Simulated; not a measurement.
# BCl3H3P: reaction (ligand exchange), part 2 of 3

How high is the barrier for the reaction (ligand exchange)? Relax the two ends, then run a nudged elastic band between them. Meant to form: B1–P5, H8–Cl2; to break: B1–Cl2, H8–P5. The start is a guess near the saddle point, from which both ends are pulled out.

RKS revPBE/def2-SVP. Earlier steps stand in the parts before.

## 6. A restrained relaxation towards end B

Springs on the bonds that form and break draw the guess towards this end; the thresholds are loose.

Input file input.yaml:

```yaml
crystal:
  periodic: [false, false, false]
  atoms:
    - { symbol: B, position_ang: [0.0, 0.0, 0.0] }
    - { symbol: Cl, position_ang: [0.0, 0.0, 2.21] }
    - { symbol: Cl, position_ang: [1.6108, 0.0, -0.93] }
    - { symbol: Cl, position_ang: [-1.6108, 0.0, -0.93] }
    - { symbol: P, position_ang: [0.0924, -2.0952, 0.6969] }
    - { symbol: H, position_ang: [-0.6759, -2.9172, -0.1694] }
    - { symbol: H, position_ang: [1.442, -2.5368, 0.6936] }
    - { symbol: H, position_ang: [0.0567, -1.2871, 1.8353] }
basis:
  gaussian: { orbitals: def2-SVP }
hamiltonian:
  xc: revpbe
relax:
  f_tol: 0.15
  max_steps: 25
  restrain:
    - { distance: [0, 4], at: 1.91, k: 30.0 }
    - { distance: [7, 1], at: 1.37, k: 30.0 }
    - { distance: [0, 1], at: 3.06, k: 30.0 }
    - { distance: [7, 4], at: 2.62, k: 30.0 }
```

Started as:

```console
> dft run input.yaml --threads 2 --pin off --max-ram 3072MiB --backend cpu --events-out ev --progress --plain --runs-dir out
```

Log:

```text
Warning: RAYON_NUM_THREADS=2 ignored (pool sized by the plan → 2); use --threads N
The last accepted step is kept in <dir> (removed where the run ends without a failure and the disk answers)
Engine: dft, x86_64-unknown-linux-gnu
Functional definition: revPBE
  parameter kappa = 1.245
  parameter beta = 0.06672455060314922
  exchange = pbe_x(kappa = kappa, mu = beta*pi^2/3)
  correlation = pbe_c(beta = beta)
1120 factors; their error is unknown
mean field evaluation 1: about -47555.8538 eV, gradient 1.6e1 eV
mean field evaluation 2: about -47555.7586 eV, gradient 1.8e1 eV
mean field evaluation 4: about -47556.6944 eV, gradient 1.6e0 eV
mean field evaluation 8: about -47556.7050 eV, gradient 3.7e-2 eV
mean field evaluation 16: about -47556.6567 eV, gradient 4.0e-5 eV
mean field -47556.65666434 eV, -1747.6748973550 hartree, gradient 4.0e-5 eV, S^2 0.000000; 0 other end points of the search recorded, 0 dependent functions left out
the calculation of the forces begins
reference -47556.65670054 eV, -1747.6748986853 hartree; 37, 37 occupied and 64, 64 virtual orbitals, 1120 factors
relax step   1: F+E_penalty+E_count = -47556.65666434 eV  Δ(F+E_penalty+E_count) = +0.000e0 eV  max|allowed force component| = 7.397e0 eV/Å  E_restraint = 34.65315343 eV  max|allowed force component, restraints' pulls added| = 3.689e1 eV/Å  Δτ_max = 0.0000 Å  (27 SCF iters, accepted)
  distance B 0 - P 4 = 2.2100 Å
  distance H 7 - Cl 1 = 1.3417 Å
  distance B 0 - Cl 1 = 2.2100 Å
  distance H 7 - P 4 = 1.3965 Å
these checks for a lower state are left out or cut short: starts, cluster_reference, orbital_swaps, neighbouring_geometries, increment
1120 factors; their error is unknown
mean field -47557.93083691 eV, -1747.7217223333 hartree, gradient 7.2e-5 eV, S^2 0.000000; 0 other end points of the search recorded, 0 dependent functions left out
the calculation of the forces begins
reference -47557.93087454 eV, -1747.7217237161 hartree; 37, 37 occupied and 64, 64 virtual orbitals, 1120 factors
relax step   2: F+E_penalty+E_count = -47557.93083691 eV  Δ(F+E_penalty+E_count) = -1.274e0 eV  max|allowed force component| = 3.907e0 eV/Å  E_restraint = 16.73889829 eV  max|allowed force component, restraints' pulls added| = 2.254e1 eV/Å  Δτ_max = 0.1950 Å  (31 SCF iters, accepted)
  distance B 0 - P 4 = 2.1219 Å
  distance H 7 - Cl 1 = 1.3501 Å
  distance B 0 - Cl 1 = 2.5199 Å
  distance H 7 - P 4 = 1.7375 Å
these checks for a lower state are left out or cut short: starts, cluster_reference, orbital_swaps, neighbouring_geometries, increment
1120 factors; their error is unknown
mean field -47558.23233066 eV, -1747.7328020240 hartree, gradient 1.5e-5 eV, S^2 0.000000; 0 other end points of the search recorded, 0 dependent functions left out
the calculation of the forces begins
reference -47558.23236948 eV, -1747.7328034506 hartree; 37, 37 occupied and 64, 64 virtual orbitals, 1120 factors
relax step   3: F+E_penalty+E_count = -47558.23233066 eV  Δ(F+E_penalty+E_count) = -3.015e-1 eV  max|allowed force component| = 3.630e0 eV/Å  E_restraint = 5.90604129 eV  max|allowed force component, restraints' pulls added| = 1.376e1 eV/Å  Δτ_max = 0.1947 Å  (33 SCF iters, accepted)
  distance B 0 - P 4 = 2.0186 Å
  distance H 7 - Cl 1 = 1.3316 Å
  distance B 0 - Cl 1 = 2.7807 Å
  distance H 7 - P 4 = 2.0701 Å
these checks for a lower state are left out or cut short: starts, cluster_reference, orbital_swaps, neighbouring_geometries, increment
1120 factors; their error is unknown
mean field evaluation 32: about -47558.2536 eV, gradient 1.1e1 eV
mean field -47558.66683996 eV, -1747.7487699464 hartree, gradient 3.4e-5 eV, S^2 0.000000; 0 other end points of the search recorded, 0 dependent functions left out
the calculation of the forces begins
reference -47558.66687947 eV, -1747.7487713982 hartree; 37, 37 occupied and 64, 64 virtual orbitals, 1120 factors
relax step   4: F+E_penalty+E_count = -47558.66683996 eV  Δ(F+E_penalty+E_count) = -4.345e-1 eV  max|allowed force component| = 2.584e0 eV/Å  E_restraint = 0.93548027 eV  max|allowed force component, restraints' pulls added| = 5.856e0 eV/Å  Δτ_max = 0.1947 Å  (30 SCF iters, accepted)
  distance B 0 - P 4 = 1.9132 Å
  distance H 7 - Cl 1 = 1.3246 Å
  distance B 0 - Cl 1 = 2.9910 Å
  distance H 7 - P 4 = 2.3843 Å
these checks for a lower state are left out or cut short: starts, cluster_reference, orbital_swaps, neighbouring_geometries, increment
1120 factors; their error is unknown
mean field -47559.26701222 eV, -1747.7708258702 hartree, gradient 3.4e-5 eV, S^2 0.000000; 0 other end points of the search recorded, 0 dependent functions left out
the calculation of the forces begins
reference -47559.26705264 eV, -1747.7708273554 hartree; 37, 37 occupied and 64, 64 virtual orbitals, 1120 factors
relax step   5: F+E_penalty+E_count = -47559.26701222 eV  Δ(F+E_penalty+E_count) = -6.002e-1 eV  max|allowed force component| = 1.257e0 eV/Å  E_restraint = 0.04934149 eV  max|allowed force component, restraints' pulls added| = 1.336e0 eV/Å  Δτ_max = 0.1948 Å  (29 SCF iters, accepted)
  distance B 0 - P 4 = 1.8750 Å
  distance H 7 - Cl 1 = 1.3598 Å
  distance B 0 - Cl 1 = 3.0931 Å
  distance H 7 - P 4 = 2.5906 Å
these checks for a lower state are left out or cut short: starts, cluster_reference, orbital_swaps, neighbouring_geometries, increment
1120 factors; their error is unknown
mean field -47559.56407109 eV, -1747.7817425821 hartree, gradient 3.3e-5 eV, S^2 0.000000; 0 other end points of the search recorded, 0 dependent functions left out
the calculation of the forces begins
reference -47559.56411076 eV, -1747.7817440400 hartree; 37, 37 occupied and 64, 64 virtual orbitals, 1120 factors
relax step   6: F+E_penalty+E_count = -47559.56407109 eV  Δ(F+E_penalty+E_count) = -2.971e-1 eV  max|allowed force component| = 1.477e0 eV/Å  E_restraint = 0.02864983 eV  max|allowed force component, restraints' pulls added| = 1.250e0 eV/Å  Δτ_max = 0.2000 Å  (30 SCF iters, accepted)
  distance B 0 - P 4 = 1.8844 Å
  distance H 7 - Cl 1 = 1.3567 Å
  distance B 0 - Cl 1 = 3.0866 Å
  distance H 7 - P 4 = 2.6007 Å
these checks for a lower state are left out or cut short: starts, cluster_reference, orbital_swaps, neighbouring_geometries, increment
1120 factors; their error is unknown
mean field -47559.81943925 eV, -1747.7911271888 hartree, gradient 3.3e-5 eV, S^2 0.000000; 0 other end points of the search recorded, 0 dependent functions left out
the calculation of the forces begins
reference -47559.81947817 eV, -1747.7911286193 hartree; 37, 37 occupied and 64, 64 virtual orbitals, 1120 factors
relax step   7: F+E_penalty+E_count = -47559.81943925 eV  Δ(F+E_penalty+E_count) = -2.554e-1 eV  max|allowed force component| = 1.102e0 eV/Å  E_restraint = 0.01352420 eV  max|allowed force component, restraints' pulls added| = 9.505e-1 eV/Å  Δτ_max = 0.1949 Å  (29 SCF iters, accepted)
  distance B 0 - P 4 = 1.9044 Å
  distance H 7 - Cl 1 = 1.3535 Å
  distance B 0 - Cl 1 = 3.0844 Å
  distance H 7 - P 4 = 2.6216 Å
these checks for a lower state are left out or cut short: starts, cluster_reference, orbital_swaps, neighbouring_geometries, increment
1120 factors; their error is unknown
mean field -47559.93859592 eV, -1747.7955061159 hartree, gradient 1.3e-5 eV, S^2 0.000000; 0 other end points of the search recorded, 0 dependent functions left out
the calculation of the forces begins
reference -47559.93863387 eV, -1747.7955075106 hartree; 37, 37 occupied and 64, 64 virtual orbitals, 1120 factors
relax step   8: F+E_penalty+E_count = -47559.93859592 eV  Δ(F+E_penalty+E_count) = -1.192e-1 eV  max|allowed force component| = 1.094e0 eV/Å  E_restraint = 0.02040677 eV  max|allowed force component, restraints' pulls added| = 1.094e0 eV/Å  Δτ_max = 0.1940 Å  (29 SCF iters, accepted)
  distance B 0 - P 4 = 1.9140 Å
  distance H 7 - Cl 1 = 1.3438 Å
  distance B 0 - Cl 1 = 3.0846 Å
  distance H 7 - P 4 = 2.6274 Å
these checks for a lower state are left out or cut short: starts, cluster_reference, orbital_swaps, neighbouring_geometries, increment
1120 factors; their error is unknown
mean field evaluation 64: about -47560.0664 eV, gradient 1.9e-1 eV
mean field -47560.02226582 eV, -1747.7985809280 hartree, gradient 2.0e-5 eV, S^2 0.000000; 0 other end points of the search recorded, 0 dependent functions left out
the calculation of the forces begins
reference -47560.02230389 eV, -1747.7985823272 hartree; 37, 37 occupied and 64, 64 virtual orbitals, 1120 factors
relax step   9: F+E_penalty+E_count = -47560.02226582 eV  Δ(F+E_penalty+E_count) = -8.367e-2 eV  max|allowed force component| = 8.629e-1 eV/Å  E_restraint = 0.02068741 eV  max|allowed force component, restraints' pulls added| = 2.319e-1 eV/Å  Δτ_max = 0.1992 Å  (28 SCF iters, accepted)
  distance B 0 - P 4 = 1.9235 Å
  distance H 7 - Cl 1 = 1.3387 Å
  distance B 0 - Cl 1 = 3.0748 Å
  distance H 7 - P 4 = 2.6200 Å
these checks for a lower state are left out or cut short: starts, cluster_reference, orbital_swaps, neighbouring_geometries, increment
1120 factors; their error is unknown
mean field -47560.02350980 eV, -1747.7986266435 hartree, gradient 4.3e-5 eV, S^2 0.000000; 0 other end points of the search recorded, 0 dependent functions left out
the calculation of the forces begins
reference -47560.02354782 eV, -1747.7986280407 hartree; 37, 37 occupied and 64, 64 virtual orbitals, 1120 factors
relax step  10: F+E_penalty+E_count = -47560.02350980 eV  Δ(F+E_penalty+E_count) = -1.244e-3 eV  max|allowed force component| = 8.744e-1 eV/Å  E_restraint = 0.01928122 eV  max|allowed force component, restraints' pulls added| = 2.112e-1 eV/Å  Δτ_max = 0.0485 Å  (25 SCF iters, accepted)
  distance B 0 - P 4 = 1.9217 Å
  distance H 7 - Cl 1 = 1.3392 Å
  distance B 0 - Cl 1 = 3.0740 Å
  distance H 7 - P 4 = 2.6192 Å
these checks for a lower state are left out or cut short: starts, cluster_reference, orbital_swaps, neighbouring_geometries, increment
1120 factors; their error is unknown
mean field -47560.02912477 eV, -1747.7988329897 hartree, gradient 6.9e-5 eV, S^2 0.000000; 0 other end points of the search recorded, 0 dependent functions left out
the calculation of the forces begins
reference -47560.02916289 eV, -1747.7988343906 hartree; 37, 37 occupied and 64, 64 virtual orbitals, 1120 factors
relax step  11: F+E_penalty+E_count = -47560.02912477 eV  Δ(F+E_penalty+E_count) = -5.615e-3 eV  max|allowed force component| = 8.858e-1 eV/Å  E_restraint = 0.01777651 eV  max|allowed force component, restraints' pulls added| = 4.848e-2 eV/Å  Δτ_max = 0.0775 Å  (25 SCF iters, accepted)
  distance B 0 - P 4 = 1.9209 Å
  distance H 7 - Cl 1 = 1.3397 Å
  distance B 0 - Cl 1 = 3.0721 Å
  distance H 7 - P 4 = 2.6184 Å
1120 factors; their error is unknown
mean field evaluation 96: about -47560.0291 eV, gradient 1.4e-5 eV
mean field -47560.02912477 eV, -1747.7988329897 hartree, gradient 6.9e-5 eV, S^2 0.000000; 1 other end points of the search recorded, 0 dependent functions left out
the calculation of the forces begins
reference -47560.02916289 eV, -1747.7988343906 hartree; 37, 37 occupied and 64, 64 virtual orbitals, 1120 factors
Total energy: -47560.02916289 eV, -1747.7988343906 hartree
Atom 0 at     0.121100    -0.627032    -0.322106 Å, force    -0.006676     0.150006    -0.465023 eV/Å
Atom 1 at    -0.156607     0.535980     2.507785 Å, force     0.037111    -0.769148     0.405049 eV/Å
Atom 2 at     1.599197     0.284375    -0.658894 Å, force    -0.004728    -0.011373     0.002838 eV/Å
Atom 3 at    -1.440894     0.019105    -0.845100 Å, force    -0.001640     0.014331    -0.018185 eV/Å
Atom 4 at     0.197910    -2.352603     0.518285 Å, force     0.056850    -0.270626     0.170385 eV/Å
Atom 5 at    -0.740333    -3.049868    -0.310690 Å, force    -0.000466     0.006142    -0.001797 eV/Å
Atom 6 at     1.396688    -2.849651    -0.091038 Å, force    -0.012288    -0.005154     0.000583 eV/Å
Atom 7 at    -0.061861    -0.796606     2.608159 Å, force    -0.068163     0.885822    -0.093850 eV/Å
Dipole moment:     0.038543    -0.378793    -0.034640 e Å
```

It took 11 s on 2 threads of Intel Xeon 6975P-C (Granite Rapids), shared host; peak memory 0.17 GiB.

Relaxation path:

| step | energy from step 1 (eV) | largest force component (eV/Å) |
| --- | --- | --- |
| 1 | 0.0000 | 7.3973 |
| 2 | -1.2742 | 3.9074 |
| 3 | -1.5757 | 3.6296 |
| 4 | -2.0102 | 2.5842 |
| 5 | -2.6103 | 1.2572 |
| 6 | -2.9074 | 1.4770 |
| 7 | -3.1628 | 1.1020 |
| 8 | -3.2819 | 1.0938 |
| 9 | -3.3656 | 0.8629 |
| 10 | -3.3668 | 0.8744 |
| 11 | -3.3725 | 0.8858 |

Step 1 is the start. Energies and forces in the table leave out the springs, which the log lists apart; the run stops on the force with the springs' pull added.

After: Bond lengths: B1–Cl3 1.769 Å, B1–Cl4 1.769 Å, B1–P5 1.921 Å, P5–H6 1.433 Å, P5–H7 1.434 Å, Cl2–H8 1.340 Å. Angles: Cl3–B1–Cl4 119.6°, Cl3–B1–P5 120.8°, Cl4–B1–P5 119.5°, B1–P5–H6 99.1°, B1–P5–H7 99.1°, H6–P5–H7 97.6°.

Pairs that crossed the distance rule for bonds on the way: moved apart B1–Cl2, P5–H8.

## 7. End point B

It starts where the restrained run ended.

Input file input.yaml:

```yaml
crystal:
  periodic: [false, false, false]
  atoms:
    - { symbol: B, position_ang: [0.1211, -0.627032, -0.322106] }
    - { symbol: Cl, position_ang: [-0.156607, 0.53598, 2.507785] }
    - { symbol: Cl, position_ang: [1.599197, 0.284375, -0.658894] }
    - { symbol: Cl, position_ang: [-1.440894, 0.019105, -0.8451] }
    - { symbol: P, position_ang: [0.19791, -2.352603, 0.518285] }
    - { symbol: H, position_ang: [-0.740333, -3.049868, -0.31069] }
    - { symbol: H, position_ang: [1.396688, -2.849651, -0.091038] }
    - { symbol: H, position_ang: [-0.061861, -0.796606, 2.608159] }
basis:
  gaussian: { orbitals: def2-SVP }
hamiltonian:
  xc: revpbe
relax:
  f_tol: 0.03
  max_steps: 50
```

Started as:

```console
> dft run input.yaml --threads 2 --pin off --max-ram 3072MiB --backend cpu --events-out ev --progress --plain --runs-dir out
```

Log (excerpt; [...] marks lines left out):

```text
Warning: RAYON_NUM_THREADS=2 ignored (pool sized by the plan → 2); use --threads N
[...]
[... 1 set-up line as earlier in the session ...]
[...]
1120 factors; their error is unknown
[...]
mean field -47560.02918342 eV, -1747.7988351450 hartree, gradient 2.3e-5 eV, S^2 0.000000; 0 other end points of the search recorded, 0 dependent functions left out
[...]
reference -47560.02922182 eV, -1747.7988365561 hartree; 37, 37 occupied and 64, 64 virtual orbitals, 1120 factors
[...]
Atom 3 at    -1.407557    -0.024099    -1.194612 Å, force    -0.000616     0.001556    -0.003381 eV/Å
Atom 4 at     0.205465    -2.204250     0.502264 Å, force     0.002221    -0.013374    -0.021325 eV/Å
Atom 5 at    -0.766616    -3.030893    -0.150748 Å, force     0.013734     0.011918     0.010848 eV/Å
Atom 6 at     1.387344    -2.838797    -0.002959 Å, force    -0.017110     0.009560     0.008893 eV/Å
Atom 7 at    -0.067371    -0.737922     2.630089 Å, force    -0.001121     0.011872     0.008423 eV/Å
Dipole moment:     0.061255    -0.455715    -0.322106 e Å
```

It took 11 s on 2 threads of Intel Xeon 6975P-C (Granite Rapids), shared host; peak memory 0.16 GiB.

The steps of the relaxation:

| step | energy from step 1 (eV) | largest force component (eV/Å) |
| --- | --- | --- |
| 1 | 0.0000 | 0.8859 |
| 2 | -0.0780 | 0.8604 |
| 3 | -0.1250 | 0.4036 |
| 4 | -0.1476 | 0.3688 |
| 5 | -0.1581 | 0.1506 |
| 6 | -0.1621 | 0.1251 |
| 7x | -0.1282 | 0.9554 |
| 8 | -0.1650 | 0.0852 |
| 9x | -0.1641 | 0.2474 |
| 10 | -0.1664 | 0.0238 |
| 11x | -0.1638 | 0.1578 |
| 12 | -0.1667 | 0.0213 |

Step 1 is the start. 3 steps were tried and not accepted (7, 9, 11; marked x where the table lists them).

After: Bond lengths: B1–Cl3 1.764 Å, B1–Cl4 1.764 Å, B1–P5 1.929 Å, P5–H6 1.433 Å, P5–H7 1.433 Å, Cl2–H8 1.308 Å. Angles: Cl3–B1–Cl4 119.7°, Cl3–B1–P5 120.0°, Cl4–B1–P5 120.0°, B1–P5–H6 99.9°, B1–P5–H7 99.9°, H6–P5–H7 98.2°.

[end of part 2 of 3]
